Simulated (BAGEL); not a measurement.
**AlCl (aluminium monochloride): HF/6-31G(d) (density fitting with qzvpp-jkfit, spherical functions)**

Aim: the electronic atomisation energy of AlCl (aluminium monochloride) at HF/6-31G* (density fitting with qzvpp-jkfit, spherical functions), from 3 runs. 

The results are computed with BAGEL 1.2.2.

11 further runs of the same task are left out: 11 set aside as unsound or not needed.

### 1 Starting point

AlCl: 2 atoms, total charge 0, spin state singlet. As SMILES, `[Al][Cl]`. Geometry: the measured bond length.

Bond lengths: Al1–Cl2 2.130 Å.

### 2 A single-point energy at HF/6-31G(d) (density fitting with qzvpp-jkfit, spherical functions)

The input, calc.json:

```json
{ "bagel": [

{
  "title": "molecule",
  "basis": "6-31gs.json",
  "df_basis": "qzvpp-jkfit",
  "angstrom": true,
  "geometry": [
    { "atom": "Al", "xyz": [    0.000000,    0.000000,    0.000000 ] },
    { "atom": "Cl", "xyz": [    0.000000,    0.000000,    2.130113 ] }
  ]
},
{
  "title": "hf"
},
{
  "title": "print",
  "file": "orbitals.molden",
  "orbitals": true
}

]}
```

The basis set 6-31G* is read from a file made from the Basis Set Exchange's data (not shown).

Run with:

```
$ BAGEL_NUM_THREADS=1 BAGEL calc.json > calc.out
```

Log:

```text
* using 1 threads per process

  ===============================================================
  ===============================================================

  *** Geometry ***

  { "atom" : "Al", "xyz" : [      0.000000,      0.000000,      0.000000 ] },
  { "atom" : "Cl", "xyz" : [      0.000000,      0.000000,      4.025330 ] },

  Number of auxiliary basis functions:      256

  Since a DF basis is specified, we compute 2- and 3-index integrals:
    o Being stored without compression. Storage requirement is 0.003 GB

  Number of basis functions:       36
  Number of electrons      :       30

    * METHOD: MOLECULE                             0.05

  *** RHF ***

  === Nuclear Repulsion ===
    54.9023284483

      * DIIS with orbital gradients will be used.

  === RHF iteration (6-31gs.json) ===
      0       -701.40284388          0.01107857           0.01
      1       -701.44065693          0.00454342           0.01
      2       -701.44654164          0.00087998           0.01
      3       -701.44699504          0.00015415           0.01
      4       -701.44700706          0.00006012           0.01
      5       -701.44700861          0.00001227           0.01
      6       -701.44700867          0.00000190           0.01
      7       -701.44700867          0.00000019           0.01
      8       -701.44700867          0.00000006           0.01
      9       -701.44700867          0.00000001           0.01
     10       -701.44700867          0.00000000           0.01
    * SCF iteration converged.

    * Permanent dipole moment:
           (    0.000000,     0.000000,     0.675258) a.u.

    * METHOD: HF                                   0.12

    * METHOD: PRINT                                0.00

  ===============================================================
```

It took 0.32 s on 1 thread of Arm Neoverse V2, shared host.

### 3 The Al atom at the same level

The input, hf.json:

```json
{ "bagel" : [

{
  "title" : "molecule",
  "basis" : "6-31gs.json",
  "df_basis" : "qzvpp-jkfit",
  "angstrom" : "true",
  "geometry" : [
    { "atom" : "Al", "xyz" : [    0.000000,    0.000000,    0.000000 ] }
  ]
},
{
  "title" : "uhf",
  "nopen" : 1
},
{
  "title" : "print",
  "file" : "orbitals.molden",
  "orbitals" : "true"
}

]}
```

The basis set 6-31G* is read from a file made from the Basis Set Exchange's data (not shown).

Run the same way, it converges to -241.85635 Eh (log not shown).

### 4 The Cl atom, same level

The input, input.json:

```json
{ "bagel" : [

{
  "title" : "molecule",
  "basis" : "6-31gs.json",
  "df_basis" : "qzvpp-jkfit",
  "angstrom" : true,
  "geometry" : [
    { "atom" : "Cl", "xyz" : [       0.000000,       0.000000,       0.000000 ] }
  ]
},

{
  "title" : "uhf",
  "nopen" : 1
},

{
  "title" : "print",
  "file" : "orbitals.molden",
  "orbitals" : true
}

]}
```

The basis set 6-31G* is read from a file made from the Basis Set Exchange's data (not shown).

Run the same way, it converges to -459.44651 Eh (log not shown).

### 5 Summary of results

Level: HF/6-31G* (density fitting with qzvpp-jkfit, spherical functions).

| quantity | value |
| --- | --- |
| molecule: total energy | -701.44701 Eh |
| molecule: dipole moment | 1.72 D |
| molecule: HOMO energy | -9.03 eV |
| molecule: LUMO energy | 0.93 eV |
| molecule: HOMO–LUMO gap | 9.96 eV |
| Al atom: total energy | -241.85635 Eh |
| Al atom: dipole moment | 0.00 D |
| Al atom: ⟨S²⟩ | 0.757 |
| Cl atom: total energy | -459.44651 Eh |
| Cl atom: dipole moment | 0.00 D |
| Cl atom: ⟨S²⟩ | 0.755 |
| electronic atomisation energy | 3.923 eV |

In words: Taking the molecule apart into free atoms costs 3.92 eV (90 kcal/mol), before zero-point energy and without spin-orbit coupling. Hartree–Fock lacks the correlation of the bonding pairs, which as a rule makes this value much too low; in minimal bases other errors can mask that.
